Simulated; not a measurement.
**C5H8O2 (methyl methacrylate) at BHLYP/6-311+G(d,p) (accuracy low, start density atoms, xc a 0.6)**

Aim: the vertical singlet–triplet gap of C5H8O2 (methyl methacrylate) at BHLYP/6-311+G** (accuracy low, start density atoms, xc a 0.6), from 2 runs. 

The calculation is run with an electronic-structure code.

4 further runs of the same task are left out: 4 set aside as unsound or not needed. Runs told in other sessions of the task aren't counted.

**1. The structure to begin with**

C5H8O2: 15 atoms, total charge 0, spin state singlet. As SMILES, `C=C(C)C(=O)OC`. The coordinates come from a PBE0-D4/def2-TZVP relaxation. This is one conformer, not always the lowest.

Bond lengths: C1–C2 1.330 Å, C2–C3 1.494 Å, C2–C4 1.491 Å, C4–O5 1.204 Å, C4–O6 1.341 Å, O6–C7 1.422 Å, C1–H8 1.084 Å, C1–H9 1.083 Å, C3–H10 1.093 Å, C3–H11 1.093 Å, C3–H12 1.090 Å, C7–H13 1.091 Å, C7–H14 1.088 Å, C7–H15 1.091 Å. Some angles: C1–C2–C3 124.0°, C1–C2–C4 116.9°, C3–C2–C4 119.0°, C2–C4–O5 125.6°, C2–C4–O6 111.4°, O5–C4–O6 123.0°, C4–O6–C7 115.1°, C2–C1–H8 121.3°, C2–C1–H9 120.3°, C2–C3–H10 111.1°.

**2. A single-point energy at BHLYP/6-311+G(d,p) (accuracy low, start density atoms, xc a 0.6)**

Contents of job.yaml:

```yaml
crystal:
  periodic: [false, false, false]
  atoms:
    - {symbol: C, position_ang: [-2.115470, 0.766080, 0.491160]}
    - {symbol: C, position_ang: [-0.980280, 0.074110, 0.472930]}
    - {symbol: C, position_ang: [-0.703860, -1.102000, 1.351370]}
    - {symbol: C, position_ang: [0.066050, 0.518890, -0.491900]}
    - {symbol: O, position_ang: [-0.031390, 1.446280, -1.252800]}
    - {symbol: O, position_ang: [1.161360, -0.251450, -0.416360]}
    - {symbol: C, position_ang: [2.212190, 0.104920, -1.305790]}
    - {symbol: H, position_ang: [-2.923090, 0.503830, 1.164690]}
    - {symbol: H, position_ang: [-2.251020, 1.610120, -0.173900]}
    - {symbol: H, position_ang: [-0.492270, -1.995320, 0.759000]}
    - {symbol: H, position_ang: [0.174660, -0.928530, 1.977370]}
    - {symbol: H, position_ang: [-1.558440, -1.305430, 1.997330]}
    - {symbol: H, position_ang: [1.876680, 0.039980, -2.341850]}
    - {symbol: H, position_ang: [3.014700, -0.605400, -1.119350]}
    - {symbol: H, position_ang: [2.550210, 1.123900, -1.111900]}
basis:
  gaussian: {orbitals: 6-311+G_st__st_.json}
hamiltonian: {xc: {name: BHLYP, parameters: {a: 0.6}}}
accuracy: low
output: {orbitals: {seedname: orbitals}}
```

The basis set 6-311+G** is read from a file made from the Basis Set Exchange's data (not shown).

The run is started by

```bash
dft run job.yaml --threads 1 --pin off --max-ram 3480MiB --events-out events.jsonl --progress --plain --runs-dir runs
```

Standard output:

```text
Warning: RAYON_NUM_THREADS=1 ignored (pool sized by the plan → 1); use --threads N
Functional definition: BHLYP
  name "BHLYP"
  parameter a = 0.5
  exchange = (1 - a)*b88_x + a*exact_x
  correlation = lyp_c
  with a = 0.6 from the input
1749 factors; their error is unknown
mean field evaluation 1: about -9398.9777 eV, gradient 5.9e1 eV
mean field evaluation 2: about -9401.8718 eV, gradient 4.9e1 eV
mean field evaluation 4: about -9406.1491 eV, gradient 3.2e0 eV
mean field evaluation 8: about -9406.1682 eV, gradient 7.8e-2 eV
mean field evaluation 16: about -9406.1498 eV, gradient 1.5e-4 eV
mean field -9406.14979175 eV, -345.6696291296 hartree, gradient 3.3e-5 eV, S^2 0.000000; 0 other end points of the search recorded, 0 dependent functions left out
reference -9406.14998794 eV, -345.6696363395 hartree; 27, 27 occupied and 175, 175 virtual orbitals, 1749 factors
Total energy: -9406.14998794 eV, -345.6696363395 hartree
```

Run time: 11 s. Hardware: 1 thread of Arm Neoverse V2, shared host; peak memory 0.54 GiB.

**3. The triplet**

Changes to job.yaml since step 2:

```diff
@@ -20,2 +20,3 @@
   gaussian: {orbitals: 6-311+G_st__st_.json}
+magnetization: {spin_polarized: true, initial_magnetization: 2}
 hamiltonian: {xc: {name: BHLYP, parameters: {a: 0.6}}}
```

The basis set 6-311+G** is read from a file made from the Basis Set Exchange's data (not shown).

The run is started by

```bash
dft run job.yaml --threads 1 --pin off --max-ram 3480MiB --events-out events.jsonl --progress --plain --runs-dir runs
```

Standard output:

```text
Warning: RAYON_NUM_THREADS=1 ignored (pool sized by the plan → 1); use --threads N
[... 5 set-up lines as earlier in the session ...]
  with a = 0.6 from the input
1749 factors; their error is unknown
mean field evaluation 1: about -9395.3028 eV, gradient 4.0e1 eV
mean field evaluation 2: about -9398.4011 eV, gradient 3.4e1 eV
mean field evaluation 4: about -9402.4909 eV, gradient 2.8e0 eV
mean field evaluation 8: about -9402.5501 eV, gradient 2.3e-1 eV
mean field evaluation 16: about -9402.5330 eV, gradient 2.7e-3 eV
mean field -9402.53302144 eV, -345.5367152721 hartree, gradient 3.7e-5 eV, S^2 2.016750; 0 other end points of the search recorded, 0 dependent functions left out
reference -9402.53322421 eV, -345.5367227237 hartree; 28, 26 occupied and 174, 176 virtual orbitals, 1749 factors
Total energy: -9402.53322421 eV, -345.5367227237 hartree
```

Run time: 28 s. Hardware: 1 thread of Arm Neoverse V2, shared host; peak memory 0.74 GiB.

**4. Outcome**

At BHLYP/6-311+G** (accuracy low, start density atoms, xc a 0.6):

| quantity | value |
| --- | --- |
| singlet: total energy | -345.66964 Eh |
| singlet: HOMO energy | -9.22 eV |
| singlet: LUMO energy | 0.18 eV |
| singlet: HOMO–LUMO gap | 9.40 eV |
| triplet: total energy | -345.53672 Eh |
| triplet: HOMO energy (highest over α and β) | -5.56 eV |
| triplet: LUMO energy (lowest over α and β) | -3.08 eV |
| triplet: ⟨S²⟩ | 2.017 |
| vertical energy of the triplet above the singlet | 3.617 eV |

What this shows: At this shape the triplet lies 3.62 eV (349 kJ/mol) above the singlet. The accuracy setting (singlet) is loose, so the last digits carry no meaning. The accuracy setting (triplet) is loose, so the last digits carry no meaning.
